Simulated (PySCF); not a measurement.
# Ways to converge the SCF of GeB (quartet), part 2 of 3

PySCF 2.14.0; each run moves one setting of the base script, with the edits that it forces. Earlier steps stand in the parts before.

### 4 Second-order solver on

Variant 2 changes second-order solver: off → on.

The input, input.py:

```python
from pyscf import gto, scf, mcscf, mrpt

mol = gto.M(
    atom='Ge 0 0 0; B 0 0 1.975',
    basis='jorge-dzp',
    charge=0,
    spin=3,
    verbose=4,
)
mf = scf.ROHF(mol)
mf = mf.newton()
mf.kernel()
mc = mcscf.CASSCF(mf, 4, 3)
mc.kernel()
mc.analyze()
mrpt.NEVPT(mc).kernel()
mf.dip_moment()
print('orbital energies (hartree):', mf.mo_energy[..., max(0, mol.nelec[1]-3):mol.nelec[0]+3].round(4))
```

On the command line:

```console
$ OMP_NUM_THREADS=1 python input.py
```

The program printed:

```text
PySCF version 2.14.0

[INPUT] verbose = 4
[INPUT] num. atoms = 2
[INPUT] num. electrons = 37
[INPUT] charge = 0
[INPUT] spin (= nelec alpha-beta = 2S) = 3
[INPUT] symmetry False subgroup None
[INPUT] Mole.unit = angstrom
[INPUT] Symbol           X                Y                Z      unit          X                Y                Z       unit  Magmom
[INPUT]  1 Ge     0.000000000000   0.000000000000   0.000000000000 AA    0.000000000000   0.000000000000   0.000000000000 Bohr   0.0
[INPUT]  2 B      0.000000000000   0.000000000000   1.975000000000 AA    0.000000000000   0.000000000000   3.732209096016 Bohr   0.0

nuclear repulsion = 42.8700525302278
number of shells = 24
number of NR pGTOs = 112
number of NR cGTOs = 58
basis = jorge-dzp
ecp = {}

******** <class 'pyscf.soscf.newton_ah.SecondOrderROHF'> ********
method = SecondOrderROHF
initial guess = minao
damping factor = 0
level_shift factor = 0
DIIS = <class 'pyscf.scf.diis.CDIIS'>
diis_start_cycle = 1
diis_space = 8
diis_damp = 0
SCF conv_tol = 1e-09
SCF conv_tol_grad = None
SCF max_cycles = 50
direct_scf = True
direct_scf_tol = 1e-13
num. doubly occ = 17  num. singly occ = 3
******** <class 'pyscf.scf.rohf.ROHF'> Newton solver flags ********
SCF tol = 1e-09
conv_tol_grad = None
max. SCF cycles = 50
direct_scf = True
direct_scf_tol = 1e-13
max_cycle_inner = 12
max_stepsize = 0.05
ah_start_tol = 1e+09
ah_level_shift = 0
ah_conv_tol = 1e-12
ah_lindep = 1e-14
ah_start_cycle = 1
ah_max_cycle = 40
ah_grad_trust_region = 2.5
kf_interval = 4
kf_trust_region = 5
canonicalization = True
Set conv_tol_grad to 3.16228e-05
  HOMO = -0.0704731909596757  LUMO = 0.0778711404763659  gap/eV = 4.03665
Initial guess E= -2099.80791615974  |g|= 0.809656
macro= 0  E= -2099.84229223396  delta_E= -0.0343761  |g|= 0.072001  4 KF 18 JK
macro= 1  E= -2099.84724861552  delta_E= -0.00495638  |g|= 0.0370857  2 KF 7 JK
macro= 2  E= -2099.84739150632  delta_E= -0.000142891  |g|= 6.57914e-05  3 KF 12 JK
macro= 3  E= -2099.84739150632  delta_E= 1.81899e-12  |g|= 1.10088e-05  1 KF 2 JK
Canonicalize SCF orbitals
macro X = 4  E=-2099.84739150632  |g|= 1.10088e-05  total 11 KF 44 JK
converged SCF energy = -2099.84739150632

******** <class 'pyscf.mcscf.mc1step.CASSCF'> ********
CAS (3e+0e, 4o), ncore = 17, nvir = 37
max_cycle_macro = 50
max_cycle_micro = 4
conv_tol = 1e-07
conv_tol_grad = None
orbital rotation max_stepsize = 0.02
orbital rotation threshold for CI restart = 0.01
augmented hessian ah_max_cycle = 30
augmented hessian ah_conv_tol = 1e-12
augmented hessian ah_linear dependence = 1e-14
augmented hessian ah_level shift = 1e-08
augmented hessian ah_start_tol = 2.5
augmented hessian ah_start_cycle = 3
augmented hessian ah_grad_trust_region = 3
kf_trust_region = 3
kf_interval = 4
ci_response_space = 4
ci_grad_trust_region = 3
with_dep4 0
natorb = False
canonicalization = True
sorting_mo_energy = False
ao2mo_level = 2
internal_rotation = False
******** <class 'pyscf.fci.direct_spin1.FCISolver'> ********
max. cycles = 50
conv_tol = 1e-08
davidson only = False
linear dependence = 1e-12
level shift = 0.001
max iter space = 12
nroots = 1
pspace_size = 400
spin = None
CASCI E = -2099.84739150632  S^2 = 3.7500000
Set conv_tol_grad to 0.000316228
macro iter   1 (  1 JK    1 micro), CASSCF E = -2099.84739150632  dE =  0.00000000e+00  S^2 = 3.7500000
               |grad[o]|=1.26e-05  |grad[c]|=1.58e-13  |ddm|=    0  |maxRot[o]|=    0
1-step CASSCF converged in   1 macro (  1 JK   1 micro) steps
CASSCF canonicalization
Density matrix diagonal elements [1.0000000e+00 1.0000000e+00 1.0000000e+00 4.7488606e-12]
CASSCF energy = -2099.84739150632
CASCI E = -2099.84739150632  E(CI) = -1.86123863874491  S^2 = 3.7500000
Natural occ [1.00000000e+00 1.00000000e+00 1.00000000e+00 1.11022302e-16]
Natural orbital (expansion on meta-Lowdin AOs) in CAS space
               #1        #2        #3        #4
0 Ge 1s          0.00000   0.00006   0.00000  -0.00000
0 Ge 2s         -0.00000  -0.00023  -0.00000  -0.00000
0 Ge 3s         -0.00000  -0.00144  -0.00000   0.00000
0 Ge 4s          0.00000   0.05607   0.00000   0.00000
0 Ge 5s          0.00000  -0.05514   0.00000   0.00000
0 Ge 6s          0.00000   0.00761   0.00000  -0.00000
0 Ge 7s         -0.00000  -0.02136  -0.00000   0.00000
0 Ge 8s          0.00000   0.01322   0.00000  -0.00000
0 Ge 2px         0.00010  -0.00000   0.00061  -0.00002
0 Ge 2py         0.00061  -0.00000  -0.00010   0.00031
0 Ge 2pz        -0.00000   0.00001  -0.00000   0.00000
0 Ge 3px         0.00068  -0.00000   0.00418  -0.00022
0 Ge 3py         0.00418  -0.00000  -0.00068   0.00358
0 Ge 3pz        -0.00000  -0.00269  -0.00000   0.00000
0 Ge 4px        -0.11675   0.00000  -0.71383   0.04091
0 Ge 4py        -0.71383   0.00000   0.11675  -0.65914
0 Ge 4pz         0.00000   0.29593   0.00000  -0.00000
0 Ge 5px         0.00358  -0.00000   0.02189  -0.00718
0 Ge 5py         0.02189  -0.00000  -0.00358   0.11573
0 Ge 5pz        -0.00000   0.01801   0.00000   0.00000
0 Ge 6px         0.00004  -0.00000   0.00022  -0.00107
0 Ge 6py         0.00022  -0.00000  -0.00004   0.01730
0 Ge 6pz        -0.00000   0.00357   0.00000   0.00000
0 Ge 7px         0.00136  -0.00000   0.00831  -0.00206
0 Ge 7py         0.00831  -0.00000  -0.00136   0.03326
0 Ge 7pz        -0.00000   0.00594   0.00000   0.00000
0 Ge 3dxy       -0.00000   0.00000  -0.00000  -0.00000
0 Ge 3dyz       -0.00649   0.00000   0.00106   0.00785
0 Ge 3dz^2       0.00000   0.00228  -0.00000   0.00000
0 Ge 3dxz       -0.00106   0.00000  -0.00649  -0.00049
0 Ge 3dx2-y2    -0.00000   0.00000  -0.00000  -0.00000
0 Ge 4dxy        0.00000  -0.00000   0.00000   0.00000
0 Ge 4dyz        0.02157  -0.00000  -0.00353  -0.02106
0 Ge 4dz^2      -0.00000  -0.01256  -0.00000  -0.00000
0 Ge 4dxz        0.00353  -0.00000   0.02157   0.00131
0 Ge 4dx2-y2    -0.00000   0.00000   0.00000  -0.00000
0 Ge 4f-3       -0.00000  -0.00000   0.00000  -0.00000
0 Ge 4f-2        0.00000  -0.00000   0.00000   0.00000
0 Ge 4f-1        0.00057  -0.00000  -0.00009  -0.00045
0 Ge 4f+0       -0.00000  -0.00047  -0.00000   0.00000
0 Ge 4f+1        0.00009  -0.00000   0.00057   0.00003
0 Ge 4f+2        0.00000   0.00000   0.00000   0.00000
0 Ge 4f+3        0.00000  -0.00000   0.00000  -0.00000
1 B 1s          -0.00000  -0.00609  -0.00000   0.00000
1 B 2s          -0.00000  -0.53275  -0.00000   0.00000
1 B 3s          -0.00000  -0.04591   0.00000  -0.00000
1 B 4s           0.00000   0.00346   0.00000   0.00000
1 B 2px          0.11058  -0.00000   0.67608   0.04151
1 B 2py          0.67608  -0.00000  -0.11058  -0.66882
1 B 2pz          0.00000   0.78644   0.00000   0.00000
1 B 3px          0.01094  -0.00000   0.06687   0.01953
1 B 3py          0.06687  -0.00000  -0.01094  -0.31460
1 B 3pz         -0.00000  -0.01216   0.00000   0.00000
1 B 3dxy         0.00000  -0.00000  -0.00000  -0.00000
1 B 3dyz        -0.04190   0.00000   0.00685  -0.00893
1 B 3dz^2        0.00000  -0.01977  -0.00000   0.00000
1 B 3dxz        -0.00685   0.00000  -0.04190   0.00055
1 B 3dx2-y2      0.00000   0.00000  -0.00000   0.00000
<mo_coeff-mcscf|mo_coeff-hf>  1      1        1.00000000
<mo_coeff-mcscf|mo_coeff-hf>  2      2        1.00000000
<mo_coeff-mcscf|mo_coeff-hf>  3      3        0.68954297
<mo_coeff-mcscf|mo_coeff-hf>  3      4        0.72424478
<mo_coeff-mcscf|mo_coeff-hf>  4      3        0.72424478
<mo_coeff-mcscf|mo_coeff-hf>  4      4       -0.68954297
<mo_coeff-mcscf|mo_coeff-hf>  5      5        1.00000000
<mo_coeff-mcscf|mo_coeff-hf>  6      6        1.00000000
<mo_coeff-mcscf|mo_coeff-hf>  7      7        1.00000000
<mo_coeff-mcscf|mo_coeff-hf>  8      8       -0.41673918
<mo_coeff-mcscf|mo_coeff-hf>  8      9        0.90902610
<mo_coeff-mcscf|mo_coeff-hf>  9      8        0.90902610
<mo_coeff-mcscf|mo_coeff-hf>  9      9        0.41673918
<mo_coeff-mcscf|mo_coeff-hf>  10     10       1.00000000
<mo_coeff-mcscf|mo_coeff-hf>  11     11       0.98528426
<mo_coeff-mcscf|mo_coeff-hf>  12     12       0.98528426
<mo_coeff-mcscf|mo_coeff-hf>  13     14       0.99185617
<mo_coeff-mcscf|mo_coeff-hf>  14     13       0.99185617
<mo_coeff-mcscf|mo_coeff-hf>  15     15       1.00000000
<mo_coeff-mcscf|mo_coeff-hf>  16     16       1.00000000
<mo_coeff-mcscf|mo_coeff-hf>  17     17       1.00000000
<mo_coeff-mcscf|mo_coeff-hf>  18     18       1.00000000
<mo_coeff-mcscf|mo_coeff-hf>  19     19       1.00000000
<mo_coeff-mcscf|mo_coeff-hf>  20     20       1.00000000
<mo_coeff-mcscf|mo_coeff-hf>  21     21       1.00000000
<mo_coeff-mcscf|mo_coeff-hf>  22     22       1.00000000
<mo_coeff-mcscf|mo_coeff-hf>  23     23       1.00000000
<mo_coeff-mcscf|mo_coeff-hf>  24     24       1.00000000
<mo_coeff-mcscf|mo_coeff-hf>  25     25       0.97279619
<mo_coeff-mcscf|mo_coeff-hf>  26     26       0.97279619
<mo_coeff-mcscf|mo_coeff-hf>  27     27       1.00000000
<mo_coeff-mcscf|mo_coeff-hf>  28     28       1.00000000
<mo_coeff-mcscf|mo_coeff-hf>  29     29       0.71413364
<mo_coeff-mcscf|mo_coeff-hf>  29     30       0.70000939
<mo_coeff-mcscf|mo_coeff-hf>  30     29      -0.70000939
<mo_coeff-mcscf|mo_coeff-hf>  30     30       0.71413364
<mo_coeff-mcscf|mo_coeff-hf>  31     31       1.00000000
<mo_coeff-mcscf|mo_coeff-hf>  32     32       0.76235432
<mo_coeff-mcscf|mo_coeff-hf>  32     33      -0.64715987
<mo_coeff-mcscf|mo_coeff-hf>  33     32       0.64715987
<mo_coeff-mcscf|mo_coeff-hf>  33     33       0.76235432
<mo_coeff-mcscf|mo_coeff-hf>  34     34       0.86193847
<mo_coeff-mcscf|mo_coeff-hf>  34     35       0.50701290
<mo_coeff-mcscf|mo_coeff-hf>  35     34      -0.50701290
<mo_coeff-mcscf|mo_coeff-hf>  35     35       0.86193847
<mo_coeff-mcscf|mo_coeff-hf>  36     36       1.00000000
<mo_coeff-mcscf|mo_coeff-hf>  37     37       0.75470532
<mo_coeff-mcscf|mo_coeff-hf>  37     38       0.65606393
<mo_coeff-mcscf|mo_coeff-hf>  38     37      -0.65606393
<mo_coeff-mcscf|mo_coeff-hf>  38     38       0.75470532
<mo_coeff-mcscf|mo_coeff-hf>  39     40       0.98870714
<mo_coeff-mcscf|mo_coeff-hf>  40     39       0.98870714
<mo_coeff-mcscf|mo_coeff-hf>  41     41       1.00000000
<mo_coeff-mcscf|mo_coeff-hf>  42     42       0.97164834
<mo_coeff-mcscf|mo_coeff-hf>  43     43       0.97164834
<mo_coeff-mcscf|mo_coeff-hf>  44     44       0.99804857
<mo_coeff-mcscf|mo_coeff-hf>  45     45       0.99804857
<mo_coeff-mcscf|mo_coeff-hf>  46     47       0.99972254
<mo_coeff-mcscf|mo_coeff-hf>  47     46       0.99972254
<mo_coeff-mcscf|mo_coeff-hf>  48     48       1.00000000
<mo_coeff-mcscf|mo_coeff-hf>  49     49       1.00000000
<mo_coeff-mcscf|mo_coeff-hf>  50     51       0.98934595
<mo_coeff-mcscf|mo_coeff-hf>  51     50       0.98934595
<mo_coeff-mcscf|mo_coeff-hf>  52     52       1.00000000
<mo_coeff-mcscf|mo_coeff-hf>  53     53       1.00000000
<mo_coeff-mcscf|mo_coeff-hf>  54     55       0.93079382
<mo_coeff-mcscf|mo_coeff-hf>  55     54       0.93079382
<mo_coeff-mcscf|mo_coeff-hf>  56     56       1.00000000
<mo_coeff-mcscf|mo_coeff-hf>  57     57       1.00000000
<mo_coeff-mcscf|mo_coeff-hf>  58     58       1.00000000
** Largest CI components **
  [alpha occ-orbitals] [beta occ-orbitals]            CI coefficient
  [0 1 2]              []                              0.999999999998
 ** Mulliken pop on meta-lowdin orthogonal AOs  **
 ** Mulliken pop  **
pop of  0 Ge 1s           1.99887
pop of  0 Ge 2s           1.99894
pop of  0 Ge 3s           1.99883
pop of  0 Ge 4s           1.73985
pop of  0 Ge 5s           0.01015
pop of  0 Ge 6s           0.00058
pop of  0 Ge 7s           0.00190
pop of  0 Ge 8s           0.00292
pop of  0 Ge 2px          1.99983
pop of  0 Ge 2py          1.99983
pop of  0 Ge 2pz          1.99983
pop of  0 Ge 3px          1.99974
pop of  0 Ge 3py          1.99974
pop of  0 Ge 3pz          1.99980
pop of  0 Ge 4px          0.52326
pop of  0 Ge 4py          0.52326
pop of  0 Ge 4pz          1.03429
pop of  0 Ge 5px          0.00064
pop of  0 Ge 5py          0.00064
pop of  0 Ge 5pz          0.00376
pop of  0 Ge 6px          0.00004
pop of  0 Ge 6py          0.00004
pop of  0 Ge 6pz          0.00012
pop of  0 Ge 7px          0.00029
pop of  0 Ge 7py          0.00029
pop of  0 Ge 7pz          0.00066
pop of  0 Ge 3dxy         1.99995
pop of  0 Ge 3dyz         1.99962
pop of  0 Ge 3dz^2        1.99898
pop of  0 Ge 3dxz         1.99962
pop of  0 Ge 3dx2-y2      1.99995
pop of  0 Ge 4dxy         0.00004
pop of  0 Ge 4dyz         0.00052
pop of  0 Ge 4dz^2        0.00166
pop of  0 Ge 4dxz         0.00052
pop of  0 Ge 4dx2-y2      0.00004
pop of  0 Ge 4f-3         0.00000
pop of  0 Ge 4f-2         0.00000
pop of  0 Ge 4f-1         0.00000
pop of  0 Ge 4f+0         0.00000
pop of  0 Ge 4f+1         0.00000
pop of  0 Ge 4f+2         0.00000
pop of  0 Ge 4f+3         0.00000
pop of  1 B 1s            1.99995
pop of  1 B 2s            1.35101
pop of  1 B 3s            0.00215
pop of  1 B 4s            0.00003
pop of  1 B 2px           0.46951
pop of  1 B 2py           0.46951
pop of  1 B 2pz           0.84786
pop of  1 B 3px           0.00460
pop of  1 B 3py           0.00460
pop of  1 B 3pz           0.00279
pop of  1 B 3dxy          0.00001
pop of  1 B 3dyz          0.00196
pop of  1 B 3dz^2         0.00507
pop of  1 B 3dxz          0.00196
pop of  1 B 3dx2-y2       0.00001
 ** Mulliken atomic charges  **
charge of    0Ge =      0.16101
charge of    1B =     -0.16101
Mulliken spin population analysis on meta-Lowdin AOs:
 ** Mulliken pop on meta-lowdin orthogonal AOs  **
 ** Mulliken pop  **
pop of  0 Ge 1s           0.00000
pop of  0 Ge 2s           0.00000
pop of  0 Ge 3s           0.00000
pop of  0 Ge 4s           0.00314
pop of  0 Ge 5s           0.00304
pop of  0 Ge 6s           0.00006
pop of  0 Ge 7s           0.00046
pop of  0 Ge 8s           0.00017
pop of  0 Ge 2px          0.00000
pop of  0 Ge 2py          0.00000
pop of  0 Ge 2pz          0.00000
pop of  0 Ge 3px          0.00002
pop of  0 Ge 3py          0.00002
pop of  0 Ge 3pz          0.00001
pop of  0 Ge 4px          0.52319
pop of  0 Ge 4py          0.52319
pop of  0 Ge 4pz          0.08757
pop of  0 Ge 5px          0.00049
pop of  0 Ge 5py          0.00049
pop of  0 Ge 5pz          0.00032
pop of  0 Ge 6px          0.00000
pop of  0 Ge 6py          0.00000
pop of  0 Ge 6pz          0.00001
pop of  0 Ge 7px          0.00007
pop of  0 Ge 7py          0.00007
pop of  0 Ge 7pz          0.00004
pop of  0 Ge 3dxy        -0.00000
pop of  0 Ge 3dyz         0.00004
pop of  0 Ge 3dz^2        0.00001
pop of  0 Ge 3dxz         0.00004
pop of  0 Ge 3dx2-y2      0.00000
pop of  0 Ge 4dxy         0.00000
pop of  0 Ge 4dyz         0.00048
pop of  0 Ge 4dz^2        0.00016
pop of  0 Ge 4dxz         0.00048
pop of  0 Ge 4dx2-y2     -0.00000
pop of  0 Ge 4f-3         0.00000
pop of  0 Ge 4f-2         0.00000
pop of  0 Ge 4f-1         0.00000
pop of  0 Ge 4f+0         0.00000
pop of  0 Ge 4f+1         0.00000
pop of  0 Ge 4f+2         0.00000
pop of  0 Ge 4f+3         0.00000
pop of  1 B 1s            0.00004
pop of  1 B 2s            0.28382
pop of  1 B 3s            0.00211
pop of  1 B 4s            0.00001
pop of  1 B 2px           0.46932
pop of  1 B 2py           0.46932
pop of  1 B 2pz           0.61849
pop of  1 B 3px           0.00459
pop of  1 B 3py           0.00459
pop of  1 B 3pz           0.00015
pop of  1 B 3dxy          0.00000
pop of  1 B 3dyz          0.00180
pop of  1 B 3dz^2         0.00039
pop of  1 B 3dxz          0.00180
pop of  1 B 3dx2-y2       0.00000
 ** Mulliken atomic charges  **
charge of    0Ge =     30.85643
charge of    1B =      3.14357
spop of 0 Ge 1s         0.00000
spop of 0 Ge 2s         0.00000
spop of 0 Ge 3s         0.00000
spop of 0 Ge 4s         0.00314
spop of 0 Ge 5s         0.00304
spop of 0 Ge 6s         0.00006
spop of 0 Ge 7s         0.00046
spop of 0 Ge 8s         0.00017
spop of 0 Ge 2px        0.00000
spop of 0 Ge 2py        0.00000
spop of 0 Ge 2pz        0.00000
spop of 0 Ge 3px        0.00002
spop of 0 Ge 3py        0.00002
spop of 0 Ge 3pz        0.00001
spop of 0 Ge 4px        0.52319
spop of 0 Ge 4py        0.52319
spop of 0 Ge 4pz        0.08757
spop of 0 Ge 5px        0.00049
spop of 0 Ge 5py        0.00049
spop of 0 Ge 5pz        0.00032
spop of 0 Ge 6px        0.00000
spop of 0 Ge 6py        0.00000
spop of 0 Ge 6pz        0.00001
spop of 0 Ge 7px        0.00007
spop of 0 Ge 7py        0.00007
spop of 0 Ge 7pz        0.00004
spop of 0 Ge 3dxy      -0.00000
spop of 0 Ge 3dyz       0.00004
spop of 0 Ge 3dz^2      0.00001
spop of 0 Ge 3dxz       0.00004
spop of 0 Ge 3dx2-y2    0.00000
spop of 0 Ge 4dxy       0.00000
spop of 0 Ge 4dyz       0.00048
spop of 0 Ge 4dz^2      0.00016
spop of 0 Ge 4dxz       0.00048
spop of 0 Ge 4dx2-y2   -0.00000
spop of 0 Ge 4f-3       0.00000
spop of 0 Ge 4f-2       0.00000
spop of 0 Ge 4f-1       0.00000
spop of 0 Ge 4f+0       0.00000
spop of 0 Ge 4f+1       0.00000
spop of 0 Ge 4f+2       0.00000
spop of 0 Ge 4f+3       0.00000
spop of 1 B 1s          0.00004
spop of 1 B 2s          0.28382
spop of 1 B 3s          0.00211
spop of 1 B 4s          0.00001
spop of 1 B 2px         0.46932
spop of 1 B 2py         0.46932
spop of 1 B 2pz         0.61849
spop of 1 B 3px         0.00459
spop of 1 B 3py         0.00459
spop of 1 B 3pz         0.00015
spop of 1 B 3dxy        0.00000
spop of 1 B 3dyz        0.00180
spop of 1 B 3dz^2       0.00039
spop of 1 B 3dxz        0.00180
spop of 1 B 3dx2-y2     0.00000
Mulliken atomic spins:
spin of  0Ge =      1.14357
spin of  1B =      1.85643

******** <class 'pyscf.mrpt.nevpt2.NEVPT'> ********
NEVPT2 (3e+0e, 4o), ncore = 17, nvir = 37
root = 0

WARN: Active orbitals [3] (occs = [1.11022302e-16]) are canonicalized with external orbitals

Natural occ [1.00000000e+00 1.00000000e+00 1.00000000e+00 1.11022302e-16]
Natural orbital (expansion on meta-Lowdin AOs) in CAS space
               #1        #2        #3        #4
0 Ge 1s          0.00000   0.00006   0.00000   0.00000
0 Ge 2s         -0.00000  -0.00023  -0.00000   0.00000
0 Ge 3s         -0.00000  -0.00144  -0.00000  -0.00000
0 Ge 4s          0.00000   0.05607   0.00000   0.00000
0 Ge 5s          0.00000  -0.05514   0.00000  -0.00000
0 Ge 6s          0.00000   0.00761   0.00000   0.00000
0 Ge 7s         -0.00000  -0.02136  -0.00000  -0.00000
0 Ge 8s          0.00000   0.01322   0.00000   0.00000
0 Ge 2px         0.00010  -0.00000   0.00061   0.00031
0 Ge 2py         0.00061  -0.00000  -0.00010   0.00002
0 Ge 2pz        -0.00000   0.00001  -0.00000   0.00000
0 Ge 3px         0.00068  -0.00000   0.00418   0.00358
0 Ge 3py         0.00418  -0.00000  -0.00068   0.00022
0 Ge 3pz        -0.00000  -0.00269  -0.00000   0.00000
0 Ge 4px        -0.11675   0.00000  -0.71383  -0.65915
0 Ge 4py        -0.71383   0.00000   0.11675  -0.04091
0 Ge 4pz         0.00000   0.29593   0.00000  -0.00000
0 Ge 5px         0.00358  -0.00000   0.02189   0.11573
0 Ge 5py         0.02189  -0.00000  -0.00358   0.00718
0 Ge 5pz        -0.00000   0.01801   0.00000  -0.00000
0 Ge 6px         0.00004  -0.00000   0.00022   0.01730
0 Ge 6py         0.00022  -0.00000  -0.00004   0.00107
0 Ge 6pz        -0.00000   0.00357   0.00000  -0.00000
0 Ge 7px         0.00136  -0.00000   0.00831   0.03326
0 Ge 7py         0.00831  -0.00000  -0.00136   0.00206
0 Ge 7pz        -0.00000   0.00594   0.00000  -0.00000
0 Ge 3dxy       -0.00000   0.00000  -0.00000  -0.00000
0 Ge 3dyz       -0.00649   0.00000   0.00106   0.00049
0 Ge 3dz^2       0.00000   0.00228  -0.00000   0.00000
0 Ge 3dxz       -0.00106   0.00000  -0.00649   0.00785
0 Ge 3dx2-y2    -0.00000   0.00000  -0.00000   0.00000
0 Ge 4dxy        0.00000  -0.00000   0.00000  -0.00000
0 Ge 4dyz        0.02157  -0.00000  -0.00353  -0.00131
0 Ge 4dz^2      -0.00000  -0.01256  -0.00000  -0.00000
0 Ge 4dxz        0.00353  -0.00000   0.02157  -0.02106
0 Ge 4dx2-y2    -0.00000   0.00000   0.00000   0.00000
0 Ge 4f-3       -0.00000  -0.00000   0.00000   0.00000
0 Ge 4f-2        0.00000  -0.00000   0.00000   0.00000
0 Ge 4f-1        0.00057  -0.00000  -0.00009  -0.00003
0 Ge 4f+0       -0.00000  -0.00047  -0.00000  -0.00000
0 Ge 4f+1        0.00009  -0.00000   0.00057  -0.00045
0 Ge 4f+2        0.00000   0.00000   0.00000   0.00000
0 Ge 4f+3        0.00000  -0.00000   0.00000   0.00000
1 B 1s          -0.00000  -0.00609  -0.00000   0.00000
1 B 2s          -0.00000  -0.53275  -0.00000   0.00000
1 B 3s          -0.00000  -0.04591   0.00000  -0.00000
1 B 4s           0.00000   0.00346   0.00000   0.00000
1 B 2px          0.11058  -0.00000   0.67608  -0.66882
1 B 2py          0.67608  -0.00000  -0.11058  -0.04151
1 B 2pz          0.00000   0.78644   0.00000   0.00000
1 B 3px          0.01094  -0.00000   0.06687  -0.31460
1 B 3py          0.06687  -0.00000  -0.01094  -0.01952
1 B 3pz         -0.00000  -0.01216   0.00000   0.00000
1 B 3dxy         0.00000  -0.00000  -0.00000   0.00000
1 B 3dyz        -0.04190   0.00000   0.00685  -0.00055
1 B 3dz^2        0.00000  -0.01977  -0.00000  -0.00000
1 B 3dxz        -0.00685   0.00000  -0.04190  -0.00893
1 B 3dx2-y2      0.00000   0.00000  -0.00000   0.00000
<CAS-nat-orb|mo-hf>  18     19       1.00000000
<CAS-nat-orb|mo-hf>  19     18       1.00000000
<CAS-nat-orb|mo-hf>  20     20       1.00000000
<CAS-nat-orb|mo-hf>  21     22       1.00000000
Sr    (-1)',   E = -0.00713116444742
Si    (+1)',   E = -0.00346288971558
Sijrs (0)  ,   E = -0.57210424060333
Sijr  (+1) ,   E = -0.01969024056269
Srsi  (-1) ,   E = -0.03316636092745
Srs   (-2) ,   E = -0.00730706291136
Sij   (+2) ,   E = -0.00303719862662
Sir   (0)' ,   E = -0.02300634593820
Nevpt2 Energy = -0.668905503732648
Dipole moment(X, Y, Z, Debye): -0.00000,  0.00000, -0.21070
orbital energies (hartree): [-1.625  -0.6804 -0.4095 -0.1547 -0.1427 -0.1427  0.0944  0.0944  0.2209]
```

It took 3.1 s on 1 thread of Intel Xeon Platinum 8259CL at 2.50GHz, shared host.

Result: E(SCF) = -2099.847392 Eh (no change), 4 macro-iterations, E(CAS) − E(SCF) = 0.00000 Eh, NEVPT2 = -0.66891 Eh, μ = 0.21 D (of the SCF density).

Natural occupations of the active orbitals: 1.00, 1.00, 1.00, 0.00. All lie within 0.1 of a whole number.

(Continued in part 3 of 3.)
